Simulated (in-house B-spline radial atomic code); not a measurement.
**Mt³⁺: excited configurations**

How much energy does it take to promote electrons of Mt³⁺ to other shells? Each configuration is solved by itself and compared with the reference.

Program: in-house B-spline radial atomic code version 1. Level of theory: scalar-relativistic (spin-free one-electron X2C) LDA (Slater, VWN5), spin-polarised, spherical fractional occupations, Fermi nucleus, basis-set limit. These are calculated values, not measurements, unless marked.

## (1) What is computed

- element: meitnerium (Z = 109)
- charge: +3
- electrons: 106
- configuration: [Rn] 5f14 6d5 7s1
- Hamiltonian: scalar-relativistic (X2C)
- nucleus: Fermi, rms radius 6.020 fm

Outer shells as boxes (Hund's rule):

[Rn] 5f14 6d5 7s1
```
[Rn] core
5f [↑↓][↑↓][↑↓][↑↓][↑↓][↑↓][↑↓]
6d [↑ ][↑ ][↑ ][↑ ][↑ ]
7s [↑ ]
```

Where spins are not typed, each open shell is filled with up spins first.

The configuration is taken from the isoelectronic series.

The run's settings:

```ini
Z = 109
electrons = 106.0
configuration = [Rn] 5f14 6d5 7s1
hamiltonian = x2c
method = lda,vwn
spin_polarised = True
nucleus = fermi
rms_radius = 6.019619753085271
mass_number = 277
atomic_mass = 277.153525
speed_of_light = 137.035999084
```

This reference run was done before. Its total energy is -43658.732003 hartree, and its levels are (the highest eight at most):

```
orbital  occupation  energy (eV)  <r> (bohr)
  6s up           1      -144.56       1.003
6s down           1      -143.06      0.9967
  6p up           3      -85.226       1.241
  5f up           7      -82.681      0.7779
6p down           3      -82.667       1.229
5f down           7      -81.924      0.7725
  6d up           5      -37.279       1.745
  7s up           1      -36.078       2.291
```

## (2) Configuration [Rn] 5f14 6d4 7s1 7p1

Changes to the settings of step 1:

```diff
@@ -2,3 +2,3 @@
 electrons = 106.0
-configuration = [Rn] 5f14 6d5 7s1
+configuration = [Rn] 5f14 6d4 7s1 7p1
 hamiltonian = x2c
```

Results of the run (chosen fields of its result record, rounded):

```text
status: converged
iterations: 10
energy [hartree]: {"total": -43658.209972, "kinetic": 60499.6335692, "nuclear": -119186.605186, "coulomb": 15681.8493285, "xc": -653.087683732}
orbitals [hartree, bohr; first row names the columns]:
  - ["name", "occ", "eps", "<r>"]
  - ["1s up", 1.0, -6514.2129, 0.0092985]
  - ["1s down", 1.0, -6514.2106, 0.0092985]
  - ["2s up", 1.0, -1308.164, 0.042147]
  - ["2s down", 1.0, -1308.1577, 0.042147]
  - ["2p up", 3.0, -1018.957, 0.04189]
  - ["2p down", 3.0, -1018.9511, 0.04189]
  - ["3s up", 1.0, -348.76994, 0.11206]
  - ["3s down", 1.0, -348.76658, 0.11206]
  - ["3p up", 3.0, -271.0365, 0.11986]
  - ["3p down", 3.0, -271.03313, 0.11986]
  - ["3d up", 5.0, -214.58914, 0.11185]
  - ["3d down", 5.0, -214.58445, 0.11185]
  - ["4s up", 1.0, -98.813463, 0.24088]
  - ["4s down", 1.0, -98.807871, 0.24088]
  - ["4p up", 3.0, -73.467833, 0.26612]
  - ["4p down", 3.0, -73.462294, 0.26611]
  - ["4d up", 5.0, -52.32196, 0.27718]
  - ["4d down", 5.0, -52.31572, 0.27717]
  - ["5s up", 1.0, -25.774341, 0.47911]
  - ["5s down", 1.0, -25.762828, 0.47911]
  - ["5p up", 3.0, -17.32462, 0.5471]
  - ["5p down", 3.0, -17.313306, 0.54705]
  - ["4f up", 7.0, -33.202752, 0.26436]
  - ["4f down", 7.0, -33.196873, 0.26435]
  - ["5d up", 5.0, -9.8119001, 0.6262]
  - ["5d down", 5.0, -9.7987936, 0.62577]
  - ["6s up", 1.0, -5.4668308, 1.0009]
  - ["6s down", 1.0, -5.4168453, 0.99569]
  - ["6p up", 3.0, -3.2736689, 1.2342]
  - ["6p down", 3.0, -3.1896144, 1.223]
  - ["5f up", 7.0, -3.1968458, 0.77648]
  - ["5f down", 7.0, -3.1712371, 0.77173]
  - ["6d up", 4.0, -1.4805277, 1.7128]
  - ["7s up", 1.0, -1.4063676, 2.2579]
  - ["7p up", 1.0, -0.93398971, 2.8734]
sum_r [bohr^k]: {"-1": 1182.453, "1": 53.65591, "2": 60.15289}
energy_minus_base [hartree]: 0.522030749
```

It took 0.22 s on 1 thread, shared host.

energy_minus_base is the energy less that of the reference run.

## (3) Configuration [Rn] 5f13 6d5 7s1 8s1

Changes to the settings of step 2:

```diff
@@ -2,3 +2,3 @@
 electrons = 106.0
-configuration = [Rn] 5f14 6d4 7s1 7p1
+configuration = [Rn] 5f13 6d5 7s1 8s1
 hamiltonian = x2c
```

From the record:

```text
status: converged
iterations: 10
energy [hartree]: {"total": -43656.0694524, "kinetic": 60499.0449776, "nuclear": -119143.246791, "coulomb": 15640.6053332, "xc": -652.472971713}
orbitals [hartree, bohr; first row names the columns]:
  - ["name", "occ", "eps", "<r>"]
  - ["1s up", 1.0, -6514.6196, 0.0092985]
  - ["1s down", 1.0, -6514.6172, 0.0092985]
  - ["2s up", 1.0, -1308.5894, 0.042148]
  - ["2s down", 1.0, -1308.5804, 0.042147]
  - ["2p up", 3.0, -1019.3821, 0.041891]
  - ["2p down", 3.0, -1019.374, 0.04189]
  - ["3s up", 1.0, -349.22653, 0.11207]
  - ["3s down", 1.0, -349.2134, 0.11206]
  - ["3p up", 3.0, -271.49366, 0.11986]
  - ["3p down", 3.0, -271.47988, 0.11986]
  - ["3d up", 5.0, -215.04487, 0.11185]
  - ["3d down", 5.0, -215.03072, 0.11185]
  - ["4s up", 1.0, -99.260219, 0.24087]
  - ["4s down", 1.0, -99.246506, 0.24087]
  - ["4p up", 3.0, -73.911827, 0.2661]
  - ["4p down", 3.0, -73.898713, 0.26609]
  - ["4d up", 5.0, -52.765488, 0.27716]
  - ["4d down", 5.0, -52.750804, 0.27714]
  - ["5s up", 1.0, -26.208046, 0.47886]
  - ["5s down", 1.0, -26.169663, 0.47876]
  - ["5p up", 3.0, -17.746985, 0.54637]
  - ["5p down", 3.0, -17.704735, 0.54623]
  - ["4f up", 7.0, -33.651681, 0.26431]
  - ["4f down", 7.0, -33.634981, 0.26428]
  - ["5d up", 5.0, -10.214709, 0.62408]
  - ["5d down", 5.0, -10.168808, 0.62357]
  - ["6s up", 1.0, -5.7564243, 0.992]
  - ["6s down", 1.0, -5.6743157, 0.98701]
  - ["6p up", 3.0, -3.5085595, 1.216]
  - ["6p down", 3.0, -3.3932804, 1.2066]
  - ["5f up", 7.0, -3.5582097, 0.76522]
  - ["5f down", 6.0, -3.4997257, 0.76102]
  - ["6d up", 5.0, -1.6438542, 1.6549]
  - ["7s up", 1.0, -1.5159973, 2.1962]
  - ["8s up", 1.0, -0.63756882, 4.3959]
sum_r [bohr^k]: {"-1": 1182.059, "1": 55.47563, "2": 72.81795}
energy_minus_base [hartree]: 2.66255033
```

Run time: 0.26 s. Hardware: 1 thread, shared host.

Radial density 4πr²n(r) and outer radial functions P(r) = rR(r):

```
r (bohr)      4πr²n  5f down    8s up
 0.00161      137.1   0.0000   0.0500
 0.00261      174.2   0.0000   0.0536
 0.00422      193.1   0.0000   0.0501
 0.00684      177.7   0.0001   0.0336
  0.0111      145.6   0.0008  -0.0004
  0.0179      164.9   0.0039  -0.0434
  0.0291      225.5   0.0187  -0.0600
  0.0471      189.5   0.0773  -0.0008
  0.0763      205.2   0.2546   0.0814
   0.124      185.0   0.5825  -0.0038
   0.200      167.2   0.6927  -0.1074
   0.324      100.3  -0.0611   0.1109
   0.525      69.21  -1.1317   0.0164
   0.851      34.90  -1.0949  -0.2152
    1.38      12.92  -0.4053   0.2269
    2.23      2.722  -0.0571   0.1894
    3.62     0.4076  -0.0020  -0.5215
    5.86     0.1489   0.0000  -0.3854
    9.50   0.001038   0.0000  -0.0322
    15.4  2.880e-08   0.0000  -0.0002
```

On the record's full grid the radial density has clear maxima near r = 0.0042, 0.029, 0.097, 0.20 bohr.

X-ray form factor of the spherical density:

```
sinθ/λ (1/Å)  f (electrons)
           0        106.000
         0.1        101.568
         0.2         92.955
         0.3         83.309
         0.4         74.430
         0.6         60.500
         0.8         50.525
           1         43.262
         1.4         33.494
         1.8         26.680
         2.5         18.278
           4         11.578
           6          6.984
```

## (4) Configuration [Rn] 5f14 6d5 8d1

Changes to the settings of step 3:

```diff
@@ -2,3 +2,3 @@
 electrons = 106.0
-configuration = [Rn] 5f13 6d5 7s1 8s1
+configuration = [Rn] 5f14 6d5 8d1
 hamiltonian = x2c
```

From the record:

```text
status: converged
iterations: 9
energy [hartree]: {"total": -43657.6265019, "kinetic": 60497.5737892, "nuclear": -119173.977401, "coulomb": 15671.8310267, "xc": -653.053916402}
orbitals [hartree, bohr; first row names the columns]:
  - ["name", "occ", "eps", "<r>"]
  - ["1s up", 1.0, -6514.315, 0.0092985]
  - ["1s down", 1.0, -6514.3152, 0.0092985]
  - ["2s up", 1.0, -1308.2564, 0.042147]
  - ["2s down", 1.0, -1308.2496, 0.042147]
  - ["2p up", 3.0, -1019.049, 0.04189]
  - ["2p down", 3.0, -1019.0429, 0.04189]
  - ["3s up", 1.0, -348.86227, 0.11206]
  - ["3s down", 1.0, -348.85908, 0.11206]
  - ["3p up", 3.0, -271.1289, 0.11986]
  - ["3p down", 3.0, -271.12566, 0.11986]
  - ["3d up", 5.0, -214.68096, 0.11185]
  - ["3d down", 5.0, -214.676, 0.11185]
  - ["4s up", 1.0, -98.906705, 0.24088]
  - ["4s down", 1.0, -98.901027, 0.24088]
  - ["4p up", 3.0, -73.561092, 0.26612]
  - ["4p down", 3.0, -73.555587, 0.26611]
  - ["4d up", 5.0, -52.415117, 0.27718]
  - ["4d down", 5.0, -52.408814, 0.27717]
  - ["5s up", 1.0, -25.868249, 0.47911]
  - ["5s down", 1.0, -25.856127, 0.47912]
  - ["5p up", 3.0, -17.418423, 0.54708]
  - ["5p down", 3.0, -17.406821, 0.54706]
  - ["4f up", 7.0, -33.295989, 0.26436]
  - ["4f down", 7.0, -33.290053, 0.26435]
  - ["5d up", 5.0, -9.9052706, 0.62619]
  - ["5d down", 5.0, -9.8922295, 0.62574]
  - ["6s up", 1.0, -5.5636003, 1.0021]
  - ["6s down", 1.0, -5.5088287, 0.99627]
  - ["6p up", 3.0, -3.378567, 1.237]
  - ["6p down", 3.0, -3.286496, 1.2267]
  - ["5f up", 7.0, -3.2913239, 0.77729]
  - ["5f down", 7.0, -3.2644283, 0.77204]
  - ["6d up", 5.0, -1.5933972, 1.7082]
  - ["8d up", 1.0, -0.34717853, 7.242]
sum_r [bohr^k]: {"-1": 1182.332, "1": 57.48497, "2": 106.9884}
energy_minus_base [hartree]: 1.10550077
```

Run time: 0.2 s. Hardware: 1 thread, shared host.

## (5) Run with [Xe] 4f14 5d9 5f14 6s2 6p6 6d6 7s1

Changes to the settings of step 4:

```diff
@@ -2,3 +2,3 @@
 electrons = 106.0
-configuration = [Rn] 5f14 6d5 8d1
+configuration = [Xe] 4f14 5d9 5f14 6s2 6p6 6d6 7s1
 hamiltonian = x2c
```

From the record:

```text
status: converged
iterations: 10
energy [hartree]: {"total": -43650.2095871, "kinetic": 60491.9154558, "nuclear": -119147.799442, "coulomb": 15658.1691353, "xc": -652.49473615}
orbitals [hartree, bohr; first row names the columns]:
  - ["name", "occ", "eps", "<r>"]
  - ["1s up", 1.0, -6514.5767, 0.0092985]
  - ["1s down", 1.0, -6514.5744, 0.0092985]
  - ["2s up", 1.0, -1308.5311, 0.042147]
  - ["2s down", 1.0, -1308.5127, 0.042147]
  - ["2p up", 3.0, -1019.3239, 0.04189]
  - ["2p down", 3.0, -1019.307, 0.041889]
  - ["3s up", 1.0, -349.08935, 0.11206]
  - ["3s down", 1.0, -349.07876, 0.11206]
  - ["3p up", 3.0, -271.35386, 0.11986]
  - ["3p down", 3.0, -271.34311, 0.11985]
  - ["3d up", 5.0, -214.91239, 0.11184]
  - ["3d down", 5.0, -214.89746, 0.11184]
  - ["4s up", 1.0, -99.113306, 0.24086]
  - ["4s down", 1.0, -99.095944, 0.24086]
  - ["4p up", 3.0, -73.763614, 0.26608]
  - ["4p down", 3.0, -73.746843, 0.26607]
  - ["4d up", 5.0, -52.617002, 0.27712]
  - ["4d down", 5.0, -52.597986, 0.27709]
  - ["5s up", 1.0, -26.033177, 0.47857]
  - ["5s down", 1.0, -25.98707, 0.47848]
  - ["5p up", 3.0, -17.560122, 0.54578]
  - ["5p down", 3.0, -17.511009, 0.54577]
  - ["4f up", 7.0, -33.496192, 0.26428]
  - ["4f down", 7.0, -33.477681, 0.26424]
  - ["5d up", 5.0, -10.013553, 0.62282]
  - ["5d down", 4.0, -9.9645874, 0.62277]
  - ["5f up", 7.0, -3.3366138, 0.76205]
  - ["5f down", 7.0, -3.28452, 0.75997]
  - ["6s up", 1.0, -5.507117, 0.99106]
  - ["6s down", 1.0, -5.4475955, 0.98771]
  - ["6p up", 3.0, -3.258206, 1.2199]
  - ["6p down", 3.0, -3.175322, 1.2127]
  - ["6d up", 5.0, -1.423671, 1.6988]
  - ["6d down", 1.0, -1.3174929, 1.7037]
  - ["7s up", 1.0, -1.34845, 2.2589]
sum_r [bohr^k]: {"-1": 1182.1, "1": 53.18868, "2": 56.29179}
energy_minus_base [hartree]: 8.52241566
```

Run time: 0.21 s. Hardware: 1 thread, shared host.

## (6) 1s2 2s2 2p6 3s2 3p6 3d10 4s2 4p6 4d10 4f14 5s2 5p6 5d4,5 5f14 6s2 6p6 6d1,4 7s0,1 8s0,1

In configurations, two counts after a shell (as in p1,2) give the electrons with spin up and with spin down.

Changes to the settings of step 5:

```diff
@@ -2,3 +2,3 @@
 electrons = 106.0
-configuration = [Xe] 4f14 5d9 5f14 6s2 6p6 6d6 7s1
+configuration = 1s2 2s2 2p6 3s2 3p6 3d10 4s2 4p6 4d10 4f14 5s2 5p6 5d4,5 5f14 6s2 6p6 6d1,4 7s0,1 8s0,1
 hamiltonian = x2c
```

From the record:

```text
status: converged
iterations: 10
energy [hartree]: {"total": -43649.2755251, "kinetic": 60491.5649329, "nuclear": -119118.60227, "coulomb": 15629.8403655, "xc": -652.078553337}
orbitals [hartree, bohr; first row names the columns]:
  - ["name", "occ", "eps", "<r>"]
  - ["1s up", 1.0, -6514.847, 0.0092985]
  - ["1s down", 1.0, -6514.85, 0.0092985]
  - ["2s up", 1.0, -1308.79, 0.042147]
  - ["2s down", 1.0, -1308.8076, 0.042147]
  - ["2p up", 3.0, -1019.5844, 0.041889]
  - ["2p down", 3.0, -1019.6005, 0.04189]
  - ["3s up", 1.0, -349.35354, 0.11206]
  - ["3s down", 1.0, -349.36379, 0.11206]
  - ["3p up", 3.0, -271.61777, 0.11985]
  - ["3p down", 3.0, -271.62816, 0.11986]
  - ["3d up", 5.0, -215.17276, 0.11184]
  - ["3d down", 5.0, -215.18706, 0.11184]
  - ["4s up", 1.0, -99.369545, 0.24086]
  - ["4s down", 1.0, -99.386233, 0.24086]
  - ["4p up", 3.0, -74.020227, 0.26607]
  - ["4p down", 3.0, -74.036372, 0.26608]
  - ["4d up", 5.0, -52.871418, 0.27709]
  - ["4d down", 5.0, -52.889697, 0.27712]
  - ["4f up", 7.0, -33.750987, 0.26423]
  - ["4f down", 7.0, -33.768801, 0.26428]
  - ["5s up", 1.0, -26.259144, 0.47847]
  - ["5s down", 1.0, -26.30368, 0.47856]
  - ["5p up", 3.0, -17.782495, 0.54575]
  - ["5p down", 3.0, -17.830175, 0.54576]
  - ["5d up", 4.0, -10.235577, 0.62272]
  - ["5d down", 5.0, -10.283034, 0.62272]
  - ["5f up", 7.0, -3.5541056, 0.75916]
  - ["5f down", 7.0, -3.6029928, 0.76061]
  - ["6s up", 1.0, -5.7152015, 0.98656]
  - ["6s down", 1.0, -5.7675707, 0.98918]
  - ["6p up", 3.0, -3.4336408, 1.2064]
  - ["6p down", 3.0, -3.5046709, 1.2125]
  - ["6d up", 1.0, -1.5387232, 1.652]
  - ["6d down", 4.0, -1.6316942, 1.654]
  - ["7s down", 1.0, -1.5073821, 2.2002]
  - ["8s down", 1.0, -0.63649126, 4.402]
sum_r [bohr^k]: {"-1": 1181.834, "1": 55.54211, "2": 72.99}
energy_minus_base [hartree]: 9.45647757
```

Wall time 0.22 s (1 thread, shared host).

## (7) Run with 1s2 2s2 2p6 3s2 3p6 3d10 4s2 4p6 4d10 4f14 5s2 5p6 5d10 5f6,7 6s2 6p6 6d0,5 7s1,0 7f1,0

The run's settings:

```ini
Z = 109
electrons = 106.0
configuration = 1s2 2s2 2p6 3s2 3p6 3d10 4s2 4p6 4d10 4f14 5s2 5p6 5d10 5f6,7 6s2 6p6 6d0,5 7s1,0 7f1,0
hamiltonian = x2c
method = lda,vwn
spin_polarised = True
nucleus = fermi
rms_radius = 6.019619753085271
mass_number = 277
atomic_mass = 277.153525
speed_of_light = 137.035999084
```

From the record:

```text
status: converged
iterations: 10
energy [hartree]: {"total": -43655.6305769, "kinetic": 60498.1412085, "nuclear": -119134.187089, "coulomb": 15632.721251, "xc": -652.305947137}
orbitals [hartree, bohr; first row names the columns]:
  - ["name", "occ", "eps", "<r>"]
  - ["1s up", 1.0, -6514.6986, 0.0092985]
  - ["1s down", 1.0, -6514.6966, 0.0092985]
  - ["2s up", 1.0, -1308.6577, 0.042147]
  - ["2s down", 1.0, -1308.665, 0.042148]
  - ["2p up", 3.0, -1019.4509, 0.04189]
  - ["2p down", 3.0, -1019.4579, 0.041891]
  - ["3s up", 1.0, -349.28944, 0.11206]
  - ["3s down", 1.0, -349.30128, 0.11207]
  - ["3p up", 3.0, -271.55583, 0.11986]
  - ["3p down", 3.0, -271.56842, 0.11986]
  - ["3d up", 5.0, -215.10657, 0.11185]
  - ["3d down", 5.0, -215.11959, 0.11185]
  - ["4s up", 1.0, -99.322586, 0.24087]
  - ["4s down", 1.0, -99.334725, 0.24087]
  - ["4p up", 3.0, -73.974839, 0.26609]
  - ["4p down", 3.0, -73.986245, 0.2661]
  - ["4d up", 5.0, -52.826941, 0.27714]
  - ["4d down", 5.0, -52.839807, 0.27716]
  - ["4f up", 7.0, -33.711028, 0.26428]
  - ["4f down", 7.0, -33.725984, 0.26431]
  - ["5s up", 1.0, -26.245929, 0.47876]
  - ["5s down", 1.0, -26.281603, 0.47885]
  - ["5p up", 3.0, -17.781128, 0.54624]
  - ["5p down", 3.0, -17.820234, 0.54635]
  - ["5d up", 5.0, -10.245459, 0.62359]
  - ["5d down", 5.0, -10.287355, 0.62402]
  - ["5f up", 6.0, -3.5769678, 0.76145]
  - ["5f down", 7.0, -3.6297137, 0.76479]
  - ["6s up", 1.0, -5.752227, 0.98764]
  - ["6s down", 1.0, -5.8262972, 0.99152]
  - ["6p up", 3.0, -3.4764169, 1.2102]
  - ["6p down", 3.0, -3.5748262, 1.2138]
  - ["6d down", 5.0, -1.6991305, 1.6438]
  - ["7s up", 1.0, -1.4983897, 2.2284]
  - ["7f up", 1.0, -0.32442198, 6.7892]
sum_r [bohr^k]: {"-1": 1181.974, "1": 57.84936, "2": 103.3989}
energy_minus_base [hartree]: 3.1014258
```

Run time: 0.22 s. Hardware: 1 thread, shared host.

## (8) All configurations in order

| net move | configuration | 2|M_S|+1 | energy above the reference (eV) | largest <r> (bohr) |
| --- | --- | --- | --- | --- |
| 6d → 7p | [Rn] 5f14 6d4 7s1 7p1 | 7 | 14.205 | 2.87 |
| 7s → 8d | [Rn] 5f14 6d5 8d1 | 7 | 30.082 | 7.24 |
| 5f → 8s | [Rn] 5f13 6d5 7s1 8s1 | 9 | 72.452 | 4.40 |
| 5f → 7f, spins typed | 1s2 2s2 2p6 3s2 3p6 3d10 4s2 4p6 4d10 4f14 5s2 5p6 5d10 5f6,7 6s2 6p6 6d0,5 7s1,0 7f1,0 | 5 | 84.394 | 6.79 |
| 5d → 6d | [Xe] 4f14 5d9 5f14 6s2 6p6 6d6 7s1 | 7 | 231.91 | 2.26 |
| 5d → 8s, spins typed | 1s2 2s2 2p6 3s2 3p6 3d10 4s2 4p6 4d10 4f14 5s2 5p6 5d4,5 5f14 6s2 6p6 6d1,4 7s0,1 8s0,1 | 7 | 257.32 | 4.40 |

The lowest of them is 6d → 7p at 14.205 eV and the highest 5d → 8s, spins typed at 257.32 eV. 4 of them lie more than 60 % above minus the reference's highest level (36.078 eV), in the range where a state can decay by emitting an electron. The reference has 2|M_S|+1 = 7; 2 of the configurations differ from it in spin. These are spherical averages at the typed spins, not spectroscopic levels.
